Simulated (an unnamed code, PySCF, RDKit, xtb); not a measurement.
# CHAlOS: a search for the lowest isomer, part 2 of 2

Task: start from the formula CHAlOS, draw up candidate structures, narrow them down in stages, and characterise the one that lies lowest at 298.15 K.

xtb, the unnamed code and PySCF; isolated molecules. The steps go on from the part before.

**10. c535a at CCSD(T)/def2-TZVPP**

input.yaml

```yaml
basis:
  gaussian: {orbitals: def2-TZVPP}
crystal:
  periodic: [false, false, false]
  atoms:
    - symbol: C
      position_ang: [0.995961, 0.332377, -2.608979]
    - symbol: Al
      position_ang: [1.001509, -1.443415, -1.588831]
    - symbol: O
      position_ang: [0.728370, 1.339366, -3.074480]
    - symbol: S
      position_ang: [-0.918853, -1.021755, -1.007827]
    - symbol: H
      position_ang: [2.333021, -2.274672, -1.681934]
correlation: {method: ccsd_t, frozen_orbitals: {H: 0, O: 1, Al: 5, S: 5, C: 1}}
```

Started as:

```sh
$ dft run input.yaml --threads 1 --pin off --max-ram 2610MiB --events-out events.jsonl --progress --plain --runs-dir runs
```

The program printed (excerpt; [...] marks lines left out):

```text
Warning: RAYON_NUM_THREADS=1 ignored (pool sized by the plan → 1); use --threads N
Functional definition: HF
  name "HF"
[...]
977 factors; integrals over basis functions are off by at most 1.4e-3 eV
[...]
mean field -20485.88738518 eV, -752.8424755721 hartree, gradient 2.2e-6 eV, S^2 0.000000; 0 other end points of the search recorded, 0 dependent functions left out
12 core orbitals not correlated: weight in the atoms' cores, before any rotation towards them, 1.000 or more for the frozen orbitals, at most 0.000 for the correlated occupied ones
reference -20485.88738518 eV, -752.8424755721 hartree; 10, 10 occupied and 138, 138 virtual orbitals, 977 factors
second order -16.68251160 eV of doubles, -0.00000000 eV of singles
cycle   1  -16.48038683 eV  change    2.0e-1 eV  update   1.4e-1
[...]
cycle  13  -17.20008106 eV  change    1.6e-5 eV  update   1.0e-5
perturbative correction -0.93986243 eV, -0.0345393073 hartree
Total energy: -20504.02732867 eV, -753.5091061998 hartree
```

Wall time 41 s (1 thread of Arm Neoverse V1, shared host); peak memory 1.1 GiB.

For c047a the log finds that unrestricted Hartree-Fock orbitals lie lower, a sign to watch the closed-shell reference there.

**11. Putting it together**

Energies in kcal/mol from c047a; G adds the thermal terms to the CCSD(T)/def2-TZVPP energy.

```
label              SMILES     spin  r2SCAN-D4/def2-SVP, relaxed  HF/def2-TZVPP  MP2/def2-TZVPP  CCSD(T)/def2-TZVPP     G  share at equilibrium     T1
c047a  [CH]1[O][Al][S]1 ‡  singlet                          0.0            0.0             0.0                 0.0   0.0               100.0 %  0.020
c535a    [O][C][AlH][S] ‡  singlet                          7.7            7.5             8.5                10.3   7.8               < 0.1 %  0.022
c473a  [S][Al]1[CH][O]1 ‡  singlet                         22.0           20.1            20.9                22.6  22.6               < 0.1 %  0.019
```

‡ marks the bonded skeleton alone, with all bonds drawn single: no Lewis structure was assigned that passes a check against the bond lengths.

Lowest found: c047a, `[CH]1[O][Al][S]1` ‡, a singlet of point group Cs. Bond lengths: C1–O3 1.272 Å, Al2–O3 1.976 Å, C1–S4 1.687 Å, Al2–S4 2.630 Å, C1–H5 1.109 Å. Angles: C1–O3–Al2 102.0°, O3–C1–S4 122.1°, O3–Al2–S4 66.9°, C1–S4–Al2 68.9°, O3–C1–H5 117.3°, S4–C1–H5 120.5°.

```xyz
5

C     1.0515   -0.2341   -1.6337
Al   -0.1767   -1.9636   -3.0724
O    -0.1029   -0.7537   -1.5123
S     2.0907   -0.6419   -2.8986
H     1.3585    0.5082   -0.8692
```

‡ marks the bonded skeleton alone, with all bonds drawn single: no Lewis structure was assigned that passes a check against the bond lengths.

**12. Density, orbitals and dipole (PBE0/def2-TZVPD)**

input.yaml

```yaml
crystal:
  periodic: [false, false, false]
  atoms:
    - symbol: C
      position_ang: [1.051477, -0.234149, -1.633705]
    - symbol: Al
      position_ang: [-0.176676, -1.963608, -3.072422]
    - symbol: O
      position_ang: [-0.102895, -0.753728, -1.512347]
    - symbol: S
      position_ang: [2.090666, -0.641880, -2.898600]
    - symbol: H
      position_ang: [1.358491, 0.508198, -0.869185]
basis:
  gaussian: {orbitals: def2-TZVPD}
total_charge: 0
magnetization: {spin_polarized: false, initial_magnetization: 0}
hamiltonian: {xc: {name: PBE0}}
output: {forces: true, orbitals: {seedname: orbitals}}
```

Started as:

```sh
$ dft run input.yaml --threads 1 --pin off --max-ram 2610MiB --events-out events.jsonl --progress --plain --runs-dir runs
```

The program printed (excerpt; [...] marks lines left out):

```text
Warning: RAYON_NUM_THREADS=1 ignored (pool sized by the plan → 1); use --threads N
Functional definition: PBE0
  name "PBE0"
[...]
1018 factors; their error is unknown
[...]
mean field -20524.71959396 eV, -754.2695329235 hartree, gradient 2.1e-5 eV, S^2 0.000000; 0 other end points of the search recorded, 0 dependent functions left out
[...]
reference -20524.71963296 eV, -754.2695343565 hartree; 22, 22 occupied and 153, 153 virtual orbitals, 1018 factors
Total energy: -20524.71963296 eV, -754.2695343565 hartree
Atom 0 at     1.051477    -0.234149    -1.633705 Å, force    -0.073944    -0.055812    -0.022320 eV/Å
Atom 1 at    -0.176676    -1.963608    -3.072422 Å, force     0.118866     0.166063     0.137787 eV/Å
Atom 2 at    -0.102895    -0.753728    -1.512347 Å, force     0.417444     0.109403    -0.148343 eV/Å
Atom 3 at     2.090666    -0.641880    -2.898600 Å, force    -0.350298     0.047590     0.307227 eV/Å
Atom 4 at     1.358491     0.508198    -0.869185 Å, force    -0.112068    -0.267243    -0.274350 eV/Å
Dipole moment:    -0.021595     0.101965     0.150371 e Å
```

Wall time 7.5 s (1 thread of Arm Neoverse V1, shared host).

**13. Frequencies after a tight-binding relaxation (GFN2-xTB)**

start.xyz

```xyz
5
c047a
C      1.051477    -0.234149    -1.633705
Al    -0.176676    -1.963608    -3.072422
O     -0.102895    -0.753728    -1.512347
S      2.090666    -0.641880    -2.898600
H      1.358491     0.508198    -0.869185
```

Started as:

```sh
$ xtb start.xyz --gfn 2 --ohess tight
```

The program printed (excerpt; [...] marks lines left out):

```text
* xtb version 6.7.1
[...]
          :  # basis functions                  29          :
[...]
          :  # electrons                        20          :
[...]
          :  Hamiltonian                  GFN2-xTB          :
[...]
          :  net charge                          0          :
          :  unpaired electrons                  0          :
[...]
   *** convergence criteria satisfied after 15 iterations ***
[...]
   *** GEOMETRY OPTIMIZATION CONVERGED AFTER 24 ITERATIONS ***
[...]
   *** convergence criteria satisfied after 3 iterations ***
[...]
         ::                     SUMMARY                     ::
         :::::::::::::::::::::::::::::::::::::::::::::::::::::
         :: total energy             -11.025522462201 Eh    ::
         :: gradient norm              0.000335198303 Eh/a0 ::
         :: HOMO-LUMO gap              1.103169795122 eV    ::
         ::.................................................::
         :: SCC energy               -11.101115077829 Eh    ::
         :: -> isotropic ES            0.020210579420 Eh    ::
         :: -> anisotropic ES          0.000660356348 Eh    ::
         :: -> anisotropic XC          0.002242692084 Eh    ::
         :: -> dispersion             -0.003631704704 Eh    ::
         :: repulsion energy           0.075592615628 Eh    ::
         :: add. restraining           0.000000000000 Eh    ::
         :: total charge              -0.000000000000 e     ::
         :::::::::::::::::::::::::::::::::::::::::::::::::::::
[...]
        10        2.0000           -0.3420451              -9.3075 (HOMO)
        11                         -0.3015043              -8.2044 (LUMO)
[...]
     #   Z          covCN         q      C6AA      α(0)
     1   6          2.773     0.199    23.757     7.983
     2  13          0.753     0.285   371.151    50.232
     3   8          1.614    -0.284    18.747     5.844
     4  16          1.001    -0.247   149.681    20.693
     5   1          0.925     0.047     2.360     2.402
[...]
          | TOTAL ENERGY              -11.025522462201 Eh   |
          | TOTAL ENTHALPY            -10.999983525459 Eh   |
          | TOTAL FREE ENERGY         -11.033946293651 Eh   |
          | GRADIENT NORM               0.000335180897 Eh/α |
[...]
```

**14. Electronic excitations (TD-PBE0/def2-SVPD)**

An in-house driver calls PySCF's response routines at TD-PBE0/def2-SVPD; it has no typed input.

The program printed:

```text
coarse grid: 6040 points
cycle   1  E = -753.7497128448  dE =  4.455e-01  |g| = 6.489e-01  |ddm| = 2.785e+00
cycle   2  E = -753.5202196703  dE =  2.295e-01  |g| = 1.274e+00  |ddm| = 1.509e+00
cycle   3  E = -753.8288893377  dE = -3.087e-01  |g| = 1.640e-01  |ddm| = 9.955e-01
cycle   4  E = -753.8363079521  dE = -7.419e-03  |g| = 7.057e-02  |ddm| = 3.145e-01
cycle   5  E = -753.8376576279  dE = -1.350e-03  |g| = 1.986e-02  |ddm| = 8.968e-02
cycle   6  E = -753.8377750159  dE = -1.174e-04  |g| = 1.703e-03  |ddm| = 2.868e-02
cycle   7  E = -753.8377757559  dE = -7.400e-07  |g| = 1.560e-04  |ddm| = 3.260e-03
final grid: 51424 points
cycle   8  E = -753.9284382495  dE = -3.526e-06  |g| = 8.438e-03  |ddm| = 3.377e-02
cycle   9  E = -753.9284135623  dE =  2.469e-05  |g| = 1.388e-02  |ddm| = 1.865e-02
cycle  10  E = -753.9284527641  dE = -3.920e-05  |g| = 1.097e-03  |ddm| = 1.136e-02
cycle  11  E = -753.9284530638  dE = -2.997e-07  |g| = 3.570e-04  |ddm| = 1.748e-03
cycle  12  E = -753.9284531014  dE = -3.761e-08  |g| = 9.443e-05  |ddm| = 5.060e-04
cycle  13  E = -753.9284531037  dE = -2.248e-09  |g| = 1.522e-05  |ddm| = 1.224e-04
cycle  14  E = -753.9284531037  dE = -8.436e-11  |g| = 2.191e-06  |ddm| = 3.270e-05
converged SCF energy = -753.9284531037

Static polarisability (au): isotropic 76.265, principal 62.274 71.539 94.982

Singlet excitations
state   eV       nm        f      main configurations
  1   2.6546    467.1   0.01637   H->L 0.96
  2   4.3054    288.0   0.08013   H->L+1 0.90
  3   4.4553    278.3   0.02630   H-1->L 0.70, H->L+2 0.28
  4   4.5724    271.2   0.02007   H-2->L 0.87
  5   4.9313    251.4   0.23259   H->L+2 0.64, H-1->L 0.24
  6   5.4378    228.0   0.23790   H->L+3 0.92
  7   5.9450    208.6   0.00482   H->L+4 0.96
  8   6.0562    204.7   0.00581   H-3->L 0.69, H-2->L+1 0.13, H-1->L+2 0.12

Triplet excitations (Tamm-Dancoff, eV): 1.8728 3.1698 3.2086
```

The roots found:

| excited state | energy (eV) | strength |
| --- | --- | --- |
| 1 | 2.655 | 0.0164 |
| 2 | 4.305 | 0.0801 |
| 3 | 4.455 | 0.0263 |
| 4 | 4.572 | 0.0201 |
| 5 | 4.931 | 0.2326 |
| 6 | 5.438 | 0.2379 |
| 7 | 5.945 | 0.0048 |
| 8 | 6.056 | 0.0058 |

**15. NMR shieldings (GIAO PBE0/pcSseg-1)**

An in-house driver calls PySCF's response routines at GIAO PBE0/pcSseg-1; it has no typed input.

The program printed:

```text
coarse grid: 6040 points
cycle   1  E = -754.0356658793  dE =  4.781e-01  |g| = 6.832e-01  |ddm| = 2.155e+00
cycle   2  E = -753.8047729876  dE =  2.309e-01  |g| = 1.311e+00  |ddm| = 1.226e+00
cycle   3  E = -754.1180925428  dE = -3.133e-01  |g| = 1.783e-01  |ddm| = 8.432e-01
cycle   4  E = -754.1264999049  dE = -8.407e-03  |g| = 7.802e-02  |ddm| = 2.879e-01
cycle   5  E = -754.1280046526  dE = -1.505e-03  |g| = 2.041e-02  |ddm| = 8.221e-02
cycle   6  E = -754.1281168695  dE = -1.122e-04  |g| = 3.198e-03  |ddm| = 2.343e-02
cycle   7  E = -754.1281193535  dE = -2.484e-06  |g| = 2.605e-04  |ddm| = 3.469e-03
final grid: 51424 points
cycle   8  E = -754.1634869389  dE = -3.647e-06  |g| = 9.358e-03  |ddm| = 1.483e-02
cycle   9  E = -754.1634585844  dE =  2.835e-05  |g| = 1.552e-02  |ddm| = 1.449e-02
cycle  10  E = -754.1635023330  dE = -4.375e-05  |g| = 1.486e-03  |ddm| = 8.930e-03
cycle  11  E = -754.1635028355  dE = -5.024e-07  |g| = 4.048e-04  |ddm| = 1.790e-03
cycle  12  E = -754.1635028827  dE = -4.729e-08  |g| = 8.896e-05  |ddm| = 4.892e-04
cycle  13  E = -754.1635028846  dE = -1.820e-09  |g| = 1.687e-05  |ddm| = 8.675e-05
cycle  14  E = -754.1635028847  dE = -8.890e-11  |g| = 1.910e-06  |ddm| = 2.648e-05
converged SCF energy = -754.1635028847

GIAO shielding tensors (ppm)
atom      isotropic    diamagn.    paramagn.     s11        s22        s33       span
  0 C      -54.699     250.836    -305.536   -206.759    -46.704     89.365    296.124
  1 Al     474.955     788.157    -313.202    356.510    398.942    669.412    312.902
  2 O     -136.876     394.412    -531.288   -428.115   -266.611    284.098    712.214
  3 S      207.071    1055.685    -848.614   -169.389    291.467    499.135    668.524
  4 H       20.999      29.322      -8.323     17.571     18.985     26.442      8.871
```

Isotropic shieldings (absolute, not shifts):

```
atoms  shielding (ppm)
   C1            -54.7
  Al2            475.0
   O3           -136.9
   S4            207.1
   H5            21.00
```

**16. The cation at the same geometry (PBE0/def2-TZVPD)**

input.yaml

```yaml
crystal:
  periodic: [false, false, false]
  atoms:
    - {symbol: C, position_ang: [1.051477, -0.234149, -1.633705]}
    - {symbol: Al, position_ang: [-0.176676, -1.963608, -3.072422]}
    - {symbol: O, position_ang: [-0.102895, -0.753728, -1.512347]}
    - {symbol: S, position_ang: [2.090666, -0.641880, -2.898600]}
    - {symbol: H, position_ang: [1.358491, 0.508198, -0.869185]}
basis:
  gaussian:
    orbitals: def2-TZVPD
magnetization:
  spin_polarized: true
  initial_magnetization: 1
hamiltonian:
  xc: pbe0
total_charge: 1
```

Started as:

```sh
$ dft run input.yaml --threads 1 --pin off --max-ram 2610MiB --events-out events.jsonl --progress --plain --runs-dir runs
```

The program printed:

```text
Warning: RAYON_NUM_THREADS=1 ignored (pool sized by the plan → 1); use --threads N
[... 2 set-up lines as earlier in the session ...]
  parameter a = 0.25
  parameter kappa = 0.804
  parameter beta = 0.06672455060314922
  exchange = (1 - a)*pbe_x(kappa = kappa, mu = beta*pi^2/3) + a*exact_x
  correlation = pbe_c(beta = beta)
1018 factors; their error is unknown
mean field evaluation 1: about -20484.9044 eV, gradient 7.5e1 eV
mean field evaluation 2: about -20146.2064 eV, gradient 1.9e2 eV
mean field evaluation 4: about -20509.5451 eV, gradient 4.3e1 eV
mean field evaluation 8: about -20516.5413 eV, gradient 4.1e-1 eV
mean field evaluation 16: about -20516.5840 eV, gradient 1.6e-3 eV
mean field -20516.58400657 eV, -753.9705556013 hartree, gradient 5.4e-5 eV, S^2 0.762539; 0 other end points of the search recorded, 0 dependent functions left out
reference -20516.58404044 eV, -753.9705568459 hartree; 22, 21 occupied and 153, 154 virtual orbitals, 1018 factors
Total energy: -20516.58404044 eV, -753.9705568459 hartree
```

Run time: 13 s. Hardware: 1 thread of Arm Neoverse V1, shared host.

Difference from the parent: 8.14 eV.

**17. The anion at the same geometry (PBE0/def2-TZVPD)**

input.yaml: that of step 16 with these lines changed.

```diff
@@ -9,9 +9,6 @@
 basis:
-  gaussian:
-    orbitals: def2-TZVPD
-magnetization:
-  spin_polarized: true
-  initial_magnetization: 1
-hamiltonian:
-  xc: pbe0
-total_charge: 1
+  gaussian: {orbitals: def2-TZVPD}
+hamiltonian: {xc: pbe0}
+total_charge: -1
+magnetization: {spin_polarized: true, initial_magnetization: 1}
+scf: {lower_state_search: "off"}
```

Started as:

```sh
$ dft run input.yaml --threads 1 --pin off --max-ram 2610MiB --events-out events.jsonl --progress --plain --runs-dir runs
```

The program printed (excerpt; [...] marks lines left out):

```text
Warning: RAYON_NUM_THREADS=1 ignored (pool sized by the plan → 1); use --threads N
[... 2 set-up lines as earlier in the session ...]
[...]
1018 factors; their error is unknown
[...]
mean field -20525.35542122 eV, -754.2928991442 hartree, gradient 6.9e-6 eV, S^2 0.763746; 0 other end points of the search recorded, 0 dependent functions left out
reference -20525.35545692 eV, -754.2929004562 hartree; 23, 22 occupied and 152, 153 virtual orbitals, 1018 factors
Total energy: -20525.35545692 eV, -754.2929004562 hartree
Checks for a lower state left out: stability, starts, cluster_reference, orbital_swaps, neighbouring_geometries, increment
```

Wall time 7.8 s (1 thread of Arm Neoverse V1, shared host).

Parent less the species with the added electron: 0.64 eV.

**18. The triplet at the same geometry (PBE0/def2-TZVPD)**

input.yaml

```yaml
basis:
  gaussian:
    orbitals: def2-TZVPD
crystal:
  periodic: [false, false, false]
  atoms:
    - symbol: C
      position_ang: [1.051477, -0.234149, -1.633705]
    - symbol: Al
      position_ang: [-0.176676, -1.963608, -3.072422]
    - symbol: O
      position_ang: [-0.102895, -0.753728, -1.512347]
    - symbol: S
      position_ang: [2.090666, -0.641880, -2.898600]
    - symbol: H
      position_ang: [1.358491, 0.508198, -0.869185]
hamiltonian:
  xc: pbe0
magnetization:
  spin_polarized: true
  initial_magnetization: 2
```

Started as:

```sh
$ dft run input.yaml --threads 1 --pin off --max-ram 2610MiB --events-out events.jsonl --progress --plain --runs-dir runs
```

The program printed (excerpt; [...] marks lines left out):

```text
Warning: RAYON_NUM_THREADS=1 ignored (pool sized by the plan → 1); use --threads N
[... 7 set-up lines as earlier in the session ...]
1018 factors; their error is unknown
mean field evaluation 1: about -20512.3448 eV, gradient 4.4e1 eV
mean field evaluation 2: about -20375.5599 eV, gradient 1.5e2 eV
mean field evaluation 4: about -20521.1533 eV, gradient 2.0e1 eV
mean field evaluation 8: about -20522.7323 eV, gradient 4.9e-1 eV
mean field evaluation 16: about -20522.7811 eV, gradient 2.0e-3 eV
mean field -20522.78107412 eV, -754.1982936333 hartree, gradient 2.9e-5 eV, S^2 2.008542; 2 other end points of the search recorded, 0 dependent functions left out
reference -20522.78111179 eV, -754.1982950176 hartree; 23, 21 occupied and 152, 154 virtual orbitals, 1018 factors
Total energy: -20522.78111179 eV, -754.1982950176 hartree
```

Wall time 16 s (1 thread of Arm Neoverse V1, shared host).

It lies 1.94 eV above the singlet.

**19. Stability of the closed-shell solution (PBE0/def2-SVP)**

input.py

```python
# C1=[O+][Al-2]=[S+]1
from pyscf import gto, dft

mol = gto.Mole()
mol.atom = '''
C        1.051477      -0.234149      -1.633705
Al      -0.176676      -1.963608      -3.072422
O       -0.102895      -0.753728      -1.512347
S        2.090666      -0.641880      -2.898600
H        1.358491       0.508198      -0.869185
'''
mol.verbose = 3
mol.charge = 0
mol.max_memory = 1860
mol.spin = 0
mol.basis = 'def2-svp'
mol.build()

myscf = dft.RKS(mol)
myscf.xc = 'pbe0'
myscf = myscf.density_fit(auxbasis='def2-universal-jkfit')
myscf.max_cycle = 100
myscf.grids.level = 3
myscf.kernel()
if not myscf.converged:
    myscf = myscf.newton().run(myscf.mo_coeff, myscf.mo_occ)

energy = myscf.e_tot
print('E(%s) = %.9f' % ('PBE0', energy))
mo_i, mo_e, stable_i, stable_e = myscf.stability(internal=True, external=True, return_status=True)
print('stable: internal', stable_i, 'external', stable_e)
```

Started as:

```sh
$ OMP_NUM_THREADS=1 python input.py
```

The program printed:

```text
converged SCF energy = -753.913686434709
E(PBE0) = -753.913686435
<class 'pyscf.df.df_jk.DFRKS'> wavefunction is stable in the internal stability analysis
<class 'pyscf.df.df_jk.DFRKS'> wavefunction is stable in the real -> complex stability analysis
<class 'pyscf.df.df_jk.DFRKS'> wavefunction is stable in the RHF/RKS -> UHF/UKS stability analysis
stable: internal True external True
```

**20. What came out**

What follows sums up all 2 parts.

| quantity | value |
| --- | --- |
| lowest structure found | [CH]1[O][Al][S]1 ‡, singlet, Cs |
| next finalist | [O][C][AlH][S] ‡, singlet, 7.8 kcal/mol higher in G |
| share at equilibrium, among the finalists | 100.0 % |
| funnel | 61 starts, 42 minima at GFN2-xTB, 17 screening runs, 3 relaxed, 3 ranked |
| harmonic wavenumbers, lowest and highest (r2SCAN-D4/def2-SVP) | 37 and 3044 cm⁻¹ |
| rotational constants, same geometry | 0.2833, 0.1475, 0.09701 cm⁻¹ |
| dipole moment (PBE0/def2-TZVPD) | 0.88 D |
| HOMO energy (PBE0/def2-TZVPD) | -6.17 eV |
| LUMO energy (PBE0/def2-TZVPD) | -2.28 eV |
| HOMO–LUMO gap (PBE0/def2-TZVPD) | 3.89 eV |
| lowest excitation (TD-PBE0/def2-SVPD) | 2.65 eV (f = 0.016) |
| strongest of the states computed, same level | 5.44 eV (f = 0.238) |
| lowest triplet excitation, same level, Tamm-Dancoff | 1.87 eV |
| vertical ionisation energy | 8.14 eV |
| vertical electron affinity | 0.64 eV |
| vertical triplet less singlet | +1.94 eV |

**Reading.** The search ends on `[CH]1[O][Al][S]1` ‡. Among the finalists first place is clear (7.8 kcal/mol); structures outside the list aren't covered. r2SCAN-D4/def2-SVP, relaxed, HF/def2-TZVPP and MP2/def2-TZVPP already put its bonding pattern lowest among the structures in one piece. A large T1 diagnostic among the finalists warns that one reference determinant may not suffice. It concerns: the winner; the finalist [O][C][AlH][S] ‡ (singlet). Lowest found is not proven lowest: the search is finite, and each finalist counts with one conformer. The lowest isomer need not be the one that is made and kept in a bottle, which depends on barriers.

‡ marks the bonded skeleton alone, with all bonds drawn single: no Lewis structure was assigned that passes a check against the bond lengths.
